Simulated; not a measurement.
This session for the interaction energy of a dimer with the counterpoise correction of H₄INSi, SMILES N[SiH2]I with the Python package of the program (0.2.0) holds a mistake.

Notebook, run cell by cell (the value of a cell's last expression is shown):

**Cell 1**
```python
import dft as az
```

**Cell 2**
```python
FIRST = [
    ("N", (-1.0137, 0.0345, -0.3613)),
    ("Si", (0.4594, 0.1137, 0.3652)),
    ("I", (0.8766, -2.0979, 1.2425)),
    ("H", (-0.9925, -0.6301, -1.094)),
    ("H", (-1.2204, 0.9531, -0.8711)),
    ("H", (0.4387, 1.1685, 1.4171)),
    ("H", (1.4517, 0.458, -0.6986)),
]
SECOND = [
    ("N", (-1.1108, 4.6879, 1.4321)),
    ("Si", (-2.0716, 3.4086, 1.0521)),
    ("I", (-4.3071, 4.0527, 1.7022)),
    ("H", (-1.4007, 5.4883, 0.9278)),
    ("H", (-0.1168, 4.5192, 1.0714)),
    ("H", (-1.5819, 2.192, 1.759)),
    ("H", (-1.983, 3.2221, -0.4285)),
]

def energy(atoms, ghosts=()):
    molecule = az.Crystal.molecule()
    for symbol, xyz in atoms:
        molecule = molecule.atom(symbol, xyz)
    calc = (
        molecule.calculation()
        .basis(gaussian="def2-SVPD")
        .functional("pbe0")
    )
    deck = calc.input()
    if ghosts:
        deck = deck.set(az.key.basis.gaussian.ghost_atoms, [{"symbol": s, "position_ang": list(xyz)} for s, xyz in ghosts])
    return az.Session.from_dict(deck).plan().execute().report["free_energy"]
```

**Cell 3**
```python
both = energy(FIRST + SECOND)
alone = energy(FIRST) + energy(SECOND)
ghosted = energy(FIRST, SECOND) + energy(SECOND, FIRST)
print(f"dimer {both:.6f} eV")
print(f"interaction, uncorrected   {96.485332 * (both - alone):8.3f} kJ/mol")
print(f"interaction, counterpoise  {96.485332 * (both - ghosted):8.3f} kJ/mol")
print(f"basis-set superposition    {96.485332 * (alone - ghosted):8.3f} kJ/mol")
```
Output:
```text
Traceback (most recent call last):
  File "<cell 3>", line 1, in <module>
    both = energy(FIRST + SECOND)
  File "<cell 2>", line 32, in energy
    return az.Session.from_dict(deck).plan().execute().report["free_energy"]
           ~~~~~~~~~~~~~~~~~~~~~~~~~~~~~~~~~~~~~~~~~~~~~~~~~~^^^^^^^^^^^^^^^
KeyError: 'free_energy'
```

What is wrong, and how is it mended?

The fault: the report has no such key (the free energy stands under free_energy_ev). The change:

```diff
--- before
+++ after
@@
         deck = deck.set(az.key.basis.gaussian.ghost_atoms, [{"symbol": s, "position_ang": list(xyz)} for s, xyz in ghosts])
-    return az.Session.from_dict(deck).plan().execute().report["free_energy"]
+    return az.Session.from_dict(deck).plan().execute().report["free_energy_ev"]
```

Run as a notebook:

(earlier cells as before)

In [2]:
```python
FIRST = [
    ("N", (-1.0137, 0.0345, -0.3613)),
    ("Si", (0.4594, 0.1137, 0.3652)),
    ("I", (0.8766, -2.0979, 1.2425)),
    ("H", (-0.9925, -0.6301, -1.094)),
    ("H", (-1.2204, 0.9531, -0.8711)),
    ("H", (0.4387, 1.1685, 1.4171)),
    ("H", (1.4517, 0.458, -0.6986)),
]
SECOND = [
    ("N", (-1.1108, 4.6879, 1.4321)),
    ("Si", (-2.0716, 3.4086, 1.0521)),
    ("I", (-4.3071, 4.0527, 1.7022)),
    ("H", (-1.4007, 5.4883, 0.9278)),
    ("H", (-0.1168, 4.5192, 1.0714)),
    ("H", (-1.5819, 2.192, 1.759)),
    ("H", (-1.983, 3.2221, -0.4285)),
]

def energy(atoms, ghosts=()):
    molecule = az.Crystal.molecule()
    for symbol, xyz in atoms:
        molecule = molecule.atom(symbol, xyz)
    calc = (
        molecule.calculation()
        .basis(gaussian="def2-SVPD")
        .functional("pbe0")
    )
    deck = calc.input()
    if ghosts:
        deck = deck.set(az.key.basis.gaussian.ghost_atoms, [{"symbol": s, "position_ang": list(xyz)} for s, xyz in ghosts])
    return az.Session.from_dict(deck).plan().execute().report["free_energy_ev"]
```

In [3]:
```python
both = energy(FIRST + SECOND)
alone = energy(FIRST) + energy(SECOND)
ghosted = energy(FIRST, SECOND) + energy(SECOND, FIRST)
print(f"dimer {both:.6f} eV")
print(f"interaction, uncorrected   {96.485332 * (both - alone):8.3f} kJ/mol")
print(f"interaction, counterpoise  {96.485332 * (both - ghosted):8.3f} kJ/mol")
print(f"basis-set superposition    {96.485332 * (alone - ghosted):8.3f} kJ/mol")
```
```text
dimer -35053.472364 eV
interaction, uncorrected     -0.777 kJ/mol
interaction, counterpoise     2.566 kJ/mol
basis-set superposition       3.343 kJ/mol
```

Caveats:
- Total energies depend on the basis set; only differences at equal settings carry meaning.
- The dimer is a generated trial pose of unrelaxed monomers, not a minimum, so the figure is no binding energy, and the basis set is small.
- def2 sets replace the cores of elements past krypton by effective core potentials.
- This level lacks the dispersion part of the attraction (electrostatics and induction are there), which can decide the sign where the interaction is weak.
- Run time: 32 s on 1 thread of Intel(R) Xeon(R) 6975P-C (Granite Rapids), on a shared host, peak memory 0.83 GiB.

(Lines on the test bed's own set-up are left out of the output.)
